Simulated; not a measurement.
# Ga2C: one candidate structure, part 3 of 3

Where does Ga2C go from the start given, cadmium chloride type (R-3m, No. 166)?

DFT PBE, scalar-relativistic, plane waves, PAW. Earlier steps stand in the parts before.

## (4) The relaxation (candidate A)

File input.yaml:

```yaml
crystal:
  lattice:
    - [1.6357722004, 0.9444135202, 4.5258975849]
    - [-1.6357722004, 0.9444135202, 4.5258975849]
    - [0.0, -1.8888270404, 4.5258975849]
  atoms:
    - { symbol: Ga, position: [0.7467603431, 0.7467603431, 0.7467603431] }
    - { symbol: Ga, position: [0.2532396569, 0.2532396569, 0.2532396569] }
    - { symbol: C, position: [0.0, 0.0, 0.0] }
basis:
  ecutwfc: 420
kpoints:
  mp_grid: { grid: [18, 18, 18] }
hamiltonian:
  xc: pbe
scf:
  occupations: { method: gaussian, width: 0.1 }
output:
  forces: true
  stress: true
  eigenvalues: true
relax:
  adjacent_minimum: "off"
  f_tol: 0.01
  max_steps: 80
  cell: { stress_tol: 0.05 }
```

Started as:

```sh
dft run input.yaml --threads 1 --pin off --max-ram 2560MiB --backend cpu --events-out ev --progress --plain --runs-dir out
```

The program printed:

```text
Warning: RAYON_NUM_THREADS=1 ignored (pool sized by the plan → 1); use --threads N
basis.fft_grid_basis auto: the FFT boxes are laid along the combinations [[1, 0, -1], [0, 1, -1], [0, 0, 1]] of the cell's own vectors, 3.272, 3.272 and 4.904 Å long. The dense box has 24×24×36 points. Along the cell's own vectors, as sized, it would have 36×36×36, 2.25 times as many. Of the 12 symmetry operations that the crystal satisfies within crystal.symmetry.tolerance (time reversal apart; of a slab, those that keep its plane) the dense box along the cell's own vectors carries 12, and the one as laid loses 8 of those. basis.fft_grid_basis: typed keeps the cell's own vectors: state it where this run's energies or levels are differenced outside the engine with another run's, or held beside a run that keeps those vectors.
Engine: dft, aarch64-unknown-linux-gnu
Pseudopotentials: kind: paw
Pseudopotential: Ga, paw, valence charge 13, recommended cutoff 420 eV (normal), Ga.paw
Pseudopotential: C, paw, valence charge 4, recommended cutoff 420 eV (normal), C.paw
Functional definition: PBE
  parameter kappa = 0.804
  parameter beta = 0.06672455060314922
  exchange = pbe_x(kappa = kappa, mu = beta*pi^2/3)
  correlation = pbe_c(beta = beta)
Crystal: 3 atoms, lattice volume = 41.951 Å³
Basis set: ecut = 420 eV, 831 PW (Γ), FFT grids on a1−a3, a2−a3, a3, exchange–correlation on 48×48×72 points (8 copies of the dense FFT grid, shifted against one another)
Bands: 19, of which v1, the nominal top of the filled ones, is band 15 counted from 1 (14 counted from 0)
Symmetry: 12 space group operations
Space group: R-3m (ITA 166), of the structure as read, at distance tolerance 3.5e-5 Å
k-points: 580 of 5832
Non-local potential: Ga, projectors of the file, l = 0: 2, l = 1: 2, l = 2: 3, l = 3: 1
Non-local potential: C, projectors of the file, l = 0: 2, l = 1: 2, l = 2: 1
PAW form: soft (Blöchl's): semilocal exchange-correlation on the pseudo side does not see the compensation charge
PAW one-centre angular grid: Ga, 590 points (default); XC on 64 Gauss nodes
PAW one-centre angular grid: C, 110 points (default); XC on 64 Gauss nodes
Initial density: superposition of atomic densities (neutral atoms: chi_scale 0, normalization atom), corrected by the library's trained network
Initial wavefunctions: pseudopotential atomic-orbital guess
Functional: x = pbe(κ = 0.804, μ = 0.2195149727645171), c = pbe(β = 0.06672455060314922)
SCF iter   1: F=—  HF=-7814.773126 eV  |F-HF|=—  |Δ(HF+E_count)|=         —  Δρ=3.70e-3  dr2=1.23e-2  ethr=1.77e-3  ⟨swp⟩=4.7  Hψ=46324  notcnv=0
preconditioner: auto → Kerker (q_TF=auto, 2.580 Å⁻¹)  [metal: Δε(μ)=0.004 eV  Ē_g=15.801 eV  σ=0.100 eV  W_gap=0.02  n_scr=14 (ndim 8)  ℏωp=31.4 eV  f_vac=0.000  D(μ)=0.83/eV (n_scr^D=2)]
SCF iter   2: F=—  HF=-7814.771331 eV  |F-HF|=—  |Δ(HF+E_count)|=   1.79e-3  Δρ=2.25e-3  dr2=4.99e-3  ethr=4.09e-5  ⟨swp⟩=1.1  Hψ=15695  notcnv=0
SCF iter   3: F=—  HF=-7814.770217 eV  |F-HF|=—  |Δ(HF+E_count)|=   1.11e-3  Δρ=6.84e-4  dr2=6.28e-4  ethr=1.66e-5  ⟨swp⟩=2.3  Hψ=13539  notcnv=0
SCF iter   4: F=—  HF=-7814.770079 eV  |F-HF|=—  |Δ(HF+E_count)|=   1.38e-4  Δρ=3.20e-4  dr2=3.96e-5  ethr=2.09e-6  ⟨swp⟩=2.1  Hψ=19122  notcnv=0
SCF iter   5: F=—  HF=-7814.770063 eV  |F-HF|=—  |Δ(HF+E_count)|=   1.57e-5  Δρ=2.03e-4  dr2=1.37e-5  ethr=1.32e-7  ⟨swp⟩=2.0  Hψ=19651  notcnv=0
SCF iter   6: F=—  HF=-7814.770060 eV  |F-HF|=—  |Δ(HF+E_count)|=   3.20e-6  Δρ=6.99e-5  dr2=2.14e-6  ethr=4.56e-8  ⟨swp⟩=2.0  Hψ=16785  notcnv=0
SCF iter   7: F=—  HF=-7814.770060 eV  |F-HF|=—  |Δ(HF+E_count)|=   1.01e-7  Δρ=1.51e-5  dr2=1.03e-7  ethr=7.12e-9  ⟨swp⟩=2.0  Hψ=19232  notcnv=0
SCF iter   8: F=-7814.770060 eV  HF=-7814.770060 eV  |F-HF|=1.99e-10  |Δ(HF+E_count)|=   9.03e-9  Δρ=2.83e-6  dr2=4.48e-9  ethr=3.33e-10  ⟨swp⟩=4.3  Hψ=40649  notcnv=0
the search or the solves at the SCF's close seem to have found levels that the self-consistency loop had missed (the run counts 1). By its estimate they hold under 1e-12 electrons; where the run keeps them, the occupations were computed again with them
SCF 1 converged in 8 iterations: F = -7814.770060 eV  dr2 = 4.48e-9
relax step   1: F+E_penalty+E_count = -7814.77005991 eV  Δ(F+E_penalty+E_count) = +0.000e0 eV  max|allowed force component| = 6.452e-3 eV/Å  Δτ_max = 0.0000 Å  P = -0.250 GPa  Ω = 41.951 Å³  (8 SCF iters, dr2 threshold 1.00e-7 eV, accepted)
Crystal: 3 atoms, lattice volume = 42.138 Å³
Basis set: ecut = 420 eV, 843 PW (Γ), FFT grids on a1−a3, a2−a3, a3, exchange–correlation on 48×48×72 points (8 copies of the dense FFT grid, shifted against one another)
Initial density: handed on by an earlier stage of this run
Initial wavefunctions: those handed on with the density
iter 1 solved again at ethr=5.61e-6 eV; its pass at ethr=3.10e-3 eV (dr2=1.68e-3 eV) is discarded
SCF iter   1: F=—  HF=-7814.773013 eV  |F-HF|=—  |Δ(HF+E_count)|=         —  Δρ=1.64e-3  dr2=1.84e-3  ethr=5.61e-6  ⟨swp⟩=2.0  Hψ=66656  notcnv=0
preconditioner: auto → Kerker (q_TF=auto, 2.578 Å⁻¹)  [metal: Δε(μ)=0.001 eV  Ē_g=15.791 eV  σ=0.100 eV  W_gap=0.01  n_scr=14 (ndim 8)  ℏωp=31.3 eV  f_vac=0.000  D(μ)=0.84/eV (n_scr^D=2)]
SCF iter   2: F=—  HF=-7814.772741 eV  |F-HF|=—  |Δ(HF+E_count)|=   2.72e-4  Δρ=8.03e-4  dr2=4.77e-4  ethr=5.61e-6  ⟨swp⟩=1.7  Hψ=11648  notcnv=0
SCF iter   3: F=—  HF=-7814.772661 eV  |F-HF|=—  |Δ(HF+E_count)|=   7.92e-5  Δρ=2.74e-4  dr2=6.90e-5  ethr=1.59e-6  ⟨swp⟩=2.0  Hψ=12589  notcnv=0
SCF iter   4: F=—  HF=-7814.772647 eV  |F-HF|=—  |Δ(HF+E_count)|=   1.41e-5  Δρ=1.23e-4  dr2=5.06e-6  ethr=2.30e-7  ⟨swp⟩=2.0  Hψ=19696  notcnv=0
SCF iter   5: F=—  HF=-7814.772643 eV  |F-HF|=—  |Δ(HF+E_count)|=   4.81e-6  Δρ=6.08e-5  dr2=9.99e-7  ethr=1.69e-8  ⟨swp⟩=2.0  Hψ=19634  notcnv=0
SCF iter   6: F=-7814.772643 eV  HF=-7814.772643 eV  |F-HF|=4.96e-9  |Δ(HF+E_count)|=   6.63e-8  Δρ=1.13e-5  dr2=6.05e-8  ethr=1.00e-9  ⟨swp⟩=5.4  Hψ=50259  notcnv=0
SCF 2 converged in 6 iterations: F = -7814.772643 eV  dr2 = 6.05e-8
relax step   2: F+E_penalty+E_count = -7814.77264259 eV  Δ(F+E_penalty+E_count) = -2.583e-3 eV  max|allowed force component| = 1.411e-1 eV/Å  Δτ_max = 0.0042 Å  P = -0.411 GPa  Ω = 42.138 Å³  energy of the carried Pulay correction = -2.072e-4 eV  (6 SCF iters, dr2 threshold 3.00e-7 eV, accepted)
Crystal: 3 atoms, lattice volume = 42.131 Å³
iter 1 solved again at ethr=2.63e-7 eV; its pass at ethr=3.10e-3 eV (dr2=7.89e-5 eV) is discarded
SCF iter   1: F=—  HF=-7814.774340 eV  |F-HF|=—  |Δ(HF+E_count)|=         —  Δρ=7.26e-4  dr2=8.11e-5  ethr=2.63e-7  ⟨swp⟩=2.0  Hψ=61019  notcnv=0
preconditioner: auto → Kerker (q_TF=auto, 2.578 Å⁻¹)  [metal: Δε(μ)=0.006 eV  Ē_g=15.801 eV  σ=0.100 eV  W_gap=0.03  n_scr=14 (ndim 8)  ℏωp=31.3 eV  f_vac=0.000  D(μ)=0.80/eV (n_scr^D=2)]
SCF iter   2: F=—  HF=-7814.774324 eV  |F-HF|=—  |Δ(HF+E_count)|=   1.58e-5  Δρ=3.98e-4  dr2=3.24e-5  ethr=2.63e-7  ⟨swp⟩=1.0  Hψ=11020  notcnv=0
SCF iter   3: F=—  HF=-7814.774317 eV  |F-HF|=—  |Δ(HF+E_count)|=   6.46e-6  Δρ=6.18e-5  dr2=3.45e-6  ethr=1.08e-7  ⟨swp⟩=2.4  Hψ=19447  notcnv=0
SCF iter   4: F=—  HF=-7814.774317 eV  |F-HF|=—  |Δ(HF+E_count)|=   5.78e-7  Δρ=4.02e-5  dr2=7.40e-7  ethr=1.15e-8  ⟨swp⟩=2.0  Hψ=19447  notcnv=0
SCF iter   5: F=-7814.774316 eV  HF=-7814.774316 eV  |F-HF|=2.55e-8  |Δ(HF+E_count)|=   5.33e-7  Δρ=1.31e-5  dr2=7.84e-8  ethr=1.00e-9  ⟨swp⟩=5.6  Hψ=52021  notcnv=0
SCF 3 converged in 5 iterations: F = -7814.774316 eV  dr2 = 7.84e-8
relax step   3: F+E_penalty+E_count = -7814.77431625 eV  Δ(F+E_penalty+E_count) = -1.674e-3 eV  max|allowed force component| = 2.852e-2 eV/Å  Δτ_max = 0.0048 Å  P = -0.201 GPa  Ω = 42.131 Å³  energy of the carried Pulay correction = -1.990e-4 eV  (5 SCF iters, dr2 threshold 3.00e-7 eV, accepted)
Crystal: 3 atoms, lattice volume = 42.064 Å³
iter 1 solved again at ethr=3.35e-7 eV; its pass at ethr=3.10e-3 eV (dr2=1.01e-4 eV) is discarded
SCF iter   1: F=—  HF=-7814.774491 eV  |F-HF|=—  |Δ(HF+E_count)|=         —  Δρ=4.29e-4  dr2=1.04e-4  ethr=3.35e-7  ⟨swp⟩=2.4  Hψ=58171  notcnv=0
preconditioner: auto → Kerker (q_TF=auto, 2.579 Å⁻¹)  [metal: Δε(μ)=0.001 eV  Ē_g=15.810 eV  σ=0.100 eV  W_gap=0.01  n_scr=14 (ndim 8)  ℏωp=31.4 eV  f_vac=0.000  D(μ)=0.79/eV (n_scr^D=2)]
SCF iter   2: F=—  HF=-7814.774465 eV  |F-HF|=—  |Δ(HF+E_count)|=   2.52e-5  Δρ=1.46e-4  dr2=1.05e-5  ethr=3.35e-7  ⟨swp⟩=2.0  Hψ=12770  notcnv=0
SCF iter   3: F=—  HF=-7814.774463 eV  |F-HF|=—  |Δ(HF+E_count)|=   2.04e-6  Δρ=4.18e-5  dr2=3.68e-7  ethr=3.51e-8  ⟨swp⟩=2.0  Hψ=13255  notcnv=0
SCF iter   4: F=-7814.774463 eV  HF=-7814.774464 eV  |F-HF|=1.18e-7  |Δ(HF+E_count)|=   1.35e-7  Δρ=1.49e-5  dr2=5.76e-8  ethr=4.36e-10  ⟨swp⟩=5.5  Hψ=50992  notcnv=0
SCF 4 converged in 4 iterations: F = -7814.774463 eV  dr2 = 5.76e-8
relax step   4: F+E_penalty+E_count = -7814.77446346 eV  Δ(F+E_penalty+E_count) = -1.472e-4 eV  max|allowed force component| = 3.164e-3 eV/Å  Δτ_max = 0.0017 Å  P = +0.043 GPa  Ω = 42.064 Å³  energy of the carried Pulay correction = -1.251e-4 eV  (4 SCF iters, dr2 threshold 1.31e-7 eV, accepted)
Initial wavefunctions: pseudopotential atomic-orbital guess (no wavefunctions were taken with the density)
iter 1 solved again at ethr=2.00e-8 eV; its pass at ethr=3.10e-3 eV (dr2=5.99e-6 eV) is discarded
SCF iter   1: F=—  HF=-7814.774374 eV  |F-HF|=—  |Δ(HF+E_count)|=         —  Δρ=3.28e-4  dr2=1.08e-6  ethr=2.00e-8  ⟨swp⟩=3.2  Hψ=75658  notcnv=0
preconditioner: auto → Kerker (q_TF=auto, 2.579 Å⁻¹)  [metal: Δε(μ)=0.003 eV  Ē_g=15.812 eV  σ=0.100 eV  W_gap=0.01  n_scr=14 (ndim 8)  ℏωp=31.4 eV  f_vac=0.000  D(μ)=0.79/eV (n_scr^D=2)]
SCF iter   2: F=—  HF=-7814.774568 eV  |F-HF|=—  |Δ(HF+E_count)|=   1.94e-4  Δρ=1.66e-4  dr2=2.73e-7  ethr=3.60e-9  ⟨swp⟩=2.5  Hψ=19297  notcnv=0
SCF iter   3: F=—  HF=-7814.774635 eV  |F-HF|=—  |Δ(HF+E_count)|=   6.74e-5  Δρ=1.71e-5  dr2=1.67e-8  ethr=9.11e-10  ⟨swp⟩=2.6  Hψ=20150  notcnv=0
SCF iter   4: F=—  HF=-7814.774636 eV  |F-HF|=—  |Δ(HF+E_count)|=   5.40e-7  Δρ=1.94e-6  dr2=9.94e-10  ethr=5.56e-11  ⟨swp⟩=2.0  Hψ=19645  notcnv=0
SCF iter   5: F=—  HF=-7814.774636 eV  |F-HF|=—  |Δ(HF+E_count)|=   1.59e-9  Δρ=9.15e-7  dr2=2.26e-10  ethr=3.31e-12  ⟨swp⟩=1.3  Hψ=11786  notcnv=0
SCF iter   6: F=-7814.774636 eV  HF=-7814.774636 eV  |F-HF|=1.82e-12  |Δ(HF+E_count)|=  7.29e-10  Δρ=1.38e-7  dr2=5.96e-12  ethr=1.00e-12  ⟨swp⟩=3.9  Hψ=52821  notcnv=0
SCF 5 converged in 6 iterations: F = -7814.774636 eV  dr2 = 5.96e-12
relax step   5: F+E_penalty+E_count = -7814.77463595 eV  Δ(F+E_penalty+E_count) = -1.725e-4 eV  max|allowed force component| = 3.084e-3 eV/Å  Δτ_max = 0.0000 Å  P = +0.050 GPa  Ω = 42.064 Å³  stress off target by 5.75e-2 GPa  SCF on the basis re-selected at this cell (its energy is not comparable with the rows above)  (6 SCF iters)
basis re-selected at this cell: Δ(F+E_penalty+E_count) = -1.725e-4 eV, ΔP = +0.007 GPa vs the last step (what re-selecting the basis moved, of the pressure what is left beyond the Pulay correction that the steps carried, after the strain that the cell walked since its last selection, with what the two solves' SCF thresholds leave and, on support functions, any second-order correction that the steps lacked; it is no measure of the basis error at this ecutwfc). This SCF's stress stands 5.75e-2 GPa from its target on what of the cell is left free (relax.cell.stress_tol is 5.00e-2 GPa) and its largest allowed force component is 3.08e-3 eV/Å (relax.f_tol is 1.00e-2 eV/Å): not within both, so this SCF does not close the relaxation
Crystal: 3 atoms, lattice volume = 42.087 Å³
iter 1 solved again at ethr=1.27e-8 eV; its pass at ethr=3.10e-3 eV (dr2=3.81e-6 eV) is discarded
SCF iter   1: F=—  HF=-7814.774617 eV  |F-HF|=—  |Δ(HF+E_count)|=         —  Δρ=7.46e-5  dr2=3.70e-6  ethr=1.27e-8  ⟨swp⟩=2.1  Hψ=54749  notcnv=0
preconditioner: auto → Kerker (q_TF=auto, 2.579 Å⁻¹)  [metal: Δε(μ)=0.003 eV  Ē_g=15.809 eV  σ=0.100 eV  W_gap=0.02  n_scr=14 (ndim 8)  ℏωp=31.4 eV  f_vac=0.000  D(μ)=0.80/eV (n_scr^D=2)]
SCF iter   2: F=—  HF=-7814.774613 eV  |F-HF|=—  |Δ(HF+E_count)|=   4.01e-6  Δρ=2.27e-5  dr2=3.70e-7  ethr=1.23e-8  ⟨swp⟩=2.0  Hψ=12796  notcnv=0
SCF iter   3: F=—  HF=-7814.774613 eV  |F-HF|=—  |Δ(HF+E_count)|=   8.04e-8  Δρ=7.92e-6  dr2=2.38e-8  ethr=1.23e-9  ⟨swp⟩=2.0  Hψ=13060  notcnv=0
SCF iter   4: F=-7814.774613 eV  HF=-7814.774613 eV  |F-HF|=4.40e-9  |Δ(HF+E_count)|=   1.03e-9  Δρ=3.81e-6  dr2=4.65e-9  ethr=2.76e-11  ⟨swp⟩=4.1  Hψ=39745  notcnv=0
SCF 6 converged in 4 iterations: F = -7814.774613 eV  dr2 = 4.65e-9
relax step   6: F+E_penalty+E_count = -7814.77461294 eV  Δ(F+E_penalty+E_count) = +2.301e-5 eV  max|allowed force component| = 1.796e-4 eV/Å  Δτ_max = 0.0001 Å  P = -0.001 GPa  Ω = 42.087 Å³  energy of the carried Pulay correction = -2.643e-5 eV  (4 SCF iters, dr2 threshold 8.27e-9 eV, accepted)
iter 1 solved again at ethr=1.66e-8 eV; its pass at ethr=3.10e-3 eV (dr2=4.97e-6 eV) is discarded
SCF iter   1: F=—  HF=-7814.774645 eV  |F-HF|=—  |Δ(HF+E_count)|=         —  Δρ=4.12e-6  dr2=4.72e-9  ethr=1.66e-8  ⟨swp⟩=3.2  Hψ=76542  notcnv=0
preconditioner: auto → Kerker (q_TF=auto, 2.579 Å⁻¹)  [metal: Δε(μ)=0.002 eV  Ē_g=15.809 eV  σ=0.100 eV  W_gap=0.01  n_scr=14 (ndim 8)  ℏωp=31.4 eV  f_vac=0.000  D(μ)=0.79/eV (n_scr^D=2)]
SCF iter   2: F=—  HF=-7814.774643 eV  |F-HF|=—  |Δ(HF+E_count)|=   2.84e-6  Δρ=2.64e-6  dr2=2.88e-9  ethr=1.57e-11  ⟨swp⟩=2.0  Hψ=19726  notcnv=0
SCF iter   3: F=—  HF=-7814.774643 eV  |F-HF|=—  |Δ(HF+E_count)|=  1.86e-10  Δρ=1.61e-6  dr2=1.20e-9  ethr=9.58e-12  ⟨swp⟩=2.0  Hψ=16895  notcnv=0
SCF iter   4: F=—  HF=-7814.774643 eV  |F-HF|=—  |Δ(HF+E_count)|=  5.28e-11  Δρ=2.83e-7  dr2=4.03e-11  ethr=4.00e-12  ⟨swp⟩=2.8  Hψ=18701  notcnv=0
SCF iter   5: F=-7814.774643 eV  HF=-7814.774643 eV  |F-HF|=1.82e-12  |Δ(HF+E_count)|=  3.64e-12  Δρ=1.04e-7  dr2=6.85e-12  ethr=1.00e-12  ⟨swp⟩=5.0  Hψ=47601  notcnv=0
SCF 7 converged in 5 iterations: F = -7814.774643 eV  dr2 = 6.85e-12
relax step   7: F+E_penalty+E_count = -7814.77464251 eV  Δ(F+E_penalty+E_count) = -2.957e-5 eV  max|allowed force component| = 1.652e-4 eV/Å  Δτ_max = 0.0000 Å  P = -0.001 GPa  Ω = 42.087 Å³  stress off target by 1.56e-3 GPa  SCF on the basis re-selected at this cell (its energy is not comparable with the rows above)  (5 SCF iters)
basis re-selected at this cell: Δ(F+E_penalty+E_count) = -2.957e-5 eV, ΔP = -0.000 GPa vs the last step (what re-selecting the basis moved, of the pressure what is left beyond the Pulay correction that the steps carried, after the strain that the cell walked since its last selection, with what the two solves' SCF thresholds leave and, on support functions, any second-order correction that the steps lacked; it is no measure of the basis error at this ecutwfc). This SCF's stress stands 1.56e-3 GPa from its target on what of the cell is left free (relax.cell.stress_tol is 5.00e-2 GPa) and its largest allowed force component is 1.65e-4 eV/Å (relax.f_tol is 1.00e-2 eV/Å): within both
SCF converged after 5 iterations
Free energy (F): -7814.774643 eV
Harris-Foulkes:  -7814.774643 eV  (|F-HF|=1.82e-12)
Internal energy: -7814.770668 eV  (E = F + TS)
E sigma→0 (E₀):  -7814.772655 eV
Entropy (-TS):   -0.003974 eV (-1.325 meV/atom)
Fermi energy:    10.261263 eV
--- Per-component energies (eV) ---
  E_band       = -38.361999
  E_kinetic    = 316.526507
  E_local      = -3671.714568  (includes V_loc(G=0)·N_el)
  E_nonlocal   = 877.230008
  E_hartree    = 1721.583934
  E_xc         = -185.292292
  E_vxc        = -174.306695  (∫ρ·V_xc dr)
  E_paw        = -4076.797478  (= ΣΔE_a)
  E_vpaw       = -829.265071  (= ΣTr[D̂ρ^β])
  E_aug_tail   = -0.000164  (compensation charges beyond the density's cutoff)
  E_ewald      = -2796.306616
  E_smearing   = -0.003974  (= −TS)
  E_closure    = -0.000000  (closes the sum)
  Σ components = -7814.774643   (vs F -7814.774643, Δ=0.00e0)
--- Forces (eV/Å), atoms counted from 1 ---
  atom   1  Ga    -0.00000000    -0.00000000     0.00016524
  atom   2  Ga     0.00000000     0.00000000    -0.00016524
  atom   3  C      0.00000000     0.00000000    -0.00000000
  max |Σ_I F_I| component: 3.24e-17 eV/Å
--- Stress (GPa, compression-positive) ---
       -0.001562       0.000000      -0.000000
        0.000000      -0.001562       0.000000
       -0.000000       0.000000      -0.000043
  P = ⅓ Tr σ = -0.0011 GPa (-0.011 kbar)
--- Band table (eV; the first three rows and the last of 580) ---
  k-point 0: bands = ["-4.5304", "-4.4972", "-4.4972", "-4.4707", "-4.4707", "-4.3643", "-4.3056", "-4.3056", "-4.1938", "-4.1938", "-3.7489", "4.6094", "5.0874", "10.1550", "10.1550", "14.2768", "15.8512", "16.5524", "16.5524"]
  k-point 1: bands = ["-4.5260", "-4.5172", "-4.4957", "-4.4694", "-4.4663", "-4.3598", "-4.3082", "-4.3041", "-4.2076", "-4.1953", "-3.6730", "4.5717", "5.2302", "9.8430", "10.0791", "14.5207", "15.3974", "16.6135", "16.6459"]
  k-point 2: bands = ["-4.5618", "-4.5139", "-4.4914", "-4.4678", "-4.4534", "-4.3522", "-4.3159", "-4.2997", "-4.2334", "-4.1995", "-3.4663", "4.5492", "5.5598", "9.0835", "9.8733", "14.4888", "15.0430", "16.6905", "16.7262"]
  k-point 579: bands = ["-4.4698", "-4.4578", "-4.4578", "-4.4361", "-4.3808", "-4.3808", "-4.3427", "-4.3427", "-4.2891", "-4.2891", "-3.3033", "1.2878", "10.0625", "10.0625", "11.0864", "11.9278", "16.4116", "17.0817", "17.0817"]
--- Relaxed structure (5 steps of the walk, 5 accepted, 2 SCFs on fresh bases) ---
  F+E_penalty+E_count = -7814.77464251 eV   max|allowed force component| = 1.652e-4 eV/Å   (the final SCF, on the basis selected at the relaxed cell)
  cell:  # Å, volume = 42.0873 Å³
    - [1.6262297796784777, 0.9389042010615548, 4.594055623065049]
    - [-1.6262297796784777, 0.9389042010615548, 4.594055623065049]
    - [1.5452756627701445e-18, -1.8778084021231103, 4.594055623065049]
  atoms:
    - { symbol: Ga, position: [0.7459647433993026, 0.7459647433993026, 0.7459647433993025] }
    - { symbol: Ga, position: [0.25403525660069715, 0.25403525660069715, 0.25403525660069715] }
    - { symbol: C, position: [9.981465482328633e-22, 9.981465482327192e-22, 9.981465482327909e-22] }
```

It took 3.1 min on 1 thread of Arm Neoverse V1, shared host; peak memory 0.67 GiB.

The steps of the relaxation:

| step | E - E(step 1) (eV/cell) | largest force component (eV/Å) | pressure (GPa) | volume (Å³) |
| --- | --- | --- | --- | --- |
| 1 | 0.0000 | 0.0065 | -0.25 | 41.95 |
| 2 | -0.0026 | 0.1411 | -0.41 | 42.14 |
| 3 | -0.0043 | 0.0285 | -0.20 | 42.13 |
| 4 | -0.0044 | 0.0032 | 0.04 | 42.06 |
| 5 | -0.0046 | 0.0031 | 0.05 | 42.06 |
| 6 | -0.0046 | 0.0002 | 0.00 | 42.09 |
| 7 | -0.0046 | 0.0002 | 0.00 | 42.09 |

Step 1 is the start. Steps 5, 7 each repeat the geometry before them on a plane-wave basis chosen anew, so the energy can jump there without any move.

Lengths and angles in the start's conventional setting:

|  | before | after | change |
| --- | --- | --- | --- |
| a (Å) | 3.272 | 3.252 | -0.6 % |
| b (Å) | 3.272 | 3.252 | -0.6 % |
| c (Å) | 13.578 | 13.782 | +1.5 % |
| volume (Å³/atom) | 13.98 | 14.03 | +0.3 % |
| shortest distance (Å) | 2.180 | 2.173 | -0.3 % |
| space group (0.01 Å) | R-3m | R-3m | same |

Forces and stress were held to the start's 12 operations: a distortion of lower symmetry was not tested.

## (5) Changing settings: xc pbesol, ecutwfc left out

File input.yaml:

```yaml
crystal:
  lattice:
    - [1.6262297797, 0.9389042011, 4.5940556231]
    - [-1.6262297797, 0.9389042011, 4.5940556231]
    - [0.0, -1.8778084021, 4.5940556231]
  atoms:
    - { symbol: Ga, position: [0.7459647434, 0.7459647434, 0.7459647434] }
    - { symbol: Ga, position: [0.2540352566, 0.2540352566, 0.2540352566] }
    - { symbol: C, position: [0.0, 0.0, 0.0] }
kpoints:
  mp_grid: { grid: [18, 18, 18] }
hamiltonian:
  xc: pbesol
scf:
  occupations: { method: gaussian, width: 0.1 }
output:
  forces: true
  eigenvalues: true
  stress: true
```

Started as:

```sh
dft run input.yaml --threads 1 --pin off --max-ram 2560MiB --backend cpu --events-out ev --progress --plain --runs-dir out
```

The program printed, shortened:

```text
Warning: RAYON_NUM_THREADS=1 ignored (pool sized by the plan → 1); use --threads N
[...]
Pseudopotentials: kind: paw
Pseudopotential: Ga, paw, valence charge 13, recommended cutoff 420 eV (normal), Ga.paw
Pseudopotential: C, paw, valence charge 4, recommended cutoff 420 eV (normal), C.paw
Functional definition: PBEsol
[...]
Crystal: 3 atoms, lattice volume = 42.087 Å³
[...]
  atom   3  C     -0.00000000     0.00000000     0.00000000
[...]
--- Stress (GPa, compression-positive) ---
       -4.458116      -0.000000      -0.000000
       -0.000000      -4.458116       0.000000
       -0.000000       0.000000      -4.352962
  P = ⅓ Tr σ = -4.4231 GPa (-44.231 kbar)
--- Band table (eV; the first three rows and the last of 580) ---
  k-point 0: bands = ["-4.6452", "-4.6106", "-4.6106", "-4.5837", "-4.5837", "-4.4758", "-4.4175", "-4.4175", "-4.3042", "-4.3042", "-3.8896", "4.4426", "4.9530", "10.0331", "10.0331", "14.1141", "15.7145", "16.3611", "16.3611"]
[...]
```

Wall time 24 s (1 thread of Arm Neoverse V1, shared host); peak memory 0.62 GiB.

| run | ending | energy change | pressure (GPa) | gap (eV) | force (eV/Å) | cycles | time |
| --- | --- | --- | --- | --- | --- | --- | --- |
| step 4 | converged | - | 0.0 | 0.00 | 0.00 | - | 3.1 min |
| variant | converged | not comparable | -4.4 | 0.00 | 0.16 | 7 | 24 s |

After a change of functional the difference of the totals has no physical meaning; the pressure goes from 0.0 to -4.4 GPa and the largest force goes from 0.00 to 0.16 eV/Å. At this fixed cell a lower pressure means that this functional prefers a smaller volume than the reference.

## (6) Results

The summary covers parts 1 to 3.

Formation energies count from the elements, computed with the same settings in runs not shown here.

Rows marked E are candidates relaxed earlier by the same steps.

| candidate | start | space group at the end | atoms | volume (Å³/atom) | energy above the lowest (meV/atom) | gap on the mesh (eV) | formation energy (eV/atom) |
| --- | --- | --- | --- | --- | --- | --- | --- |
| E1 | YCd2 type (P-3m1, No. 164) | P-3m1 | 3 | 13.30 | 0.0 | 0.00 | +0.610 |
| A | cadmium chloride type (R-3m, No. 166) | R-3m | 3 | 14.03 | 127.0 | 0.00 | +0.737 |

In words: The lowest is E1, in P-3m1; A follows 127 meV/atom higher. The ranking holds among these candidates alone. The lowest formation energy here, +0.61 eV/atom, is positive, so the elements lie lower than the structures tried; another structure of the compound can lie lower.
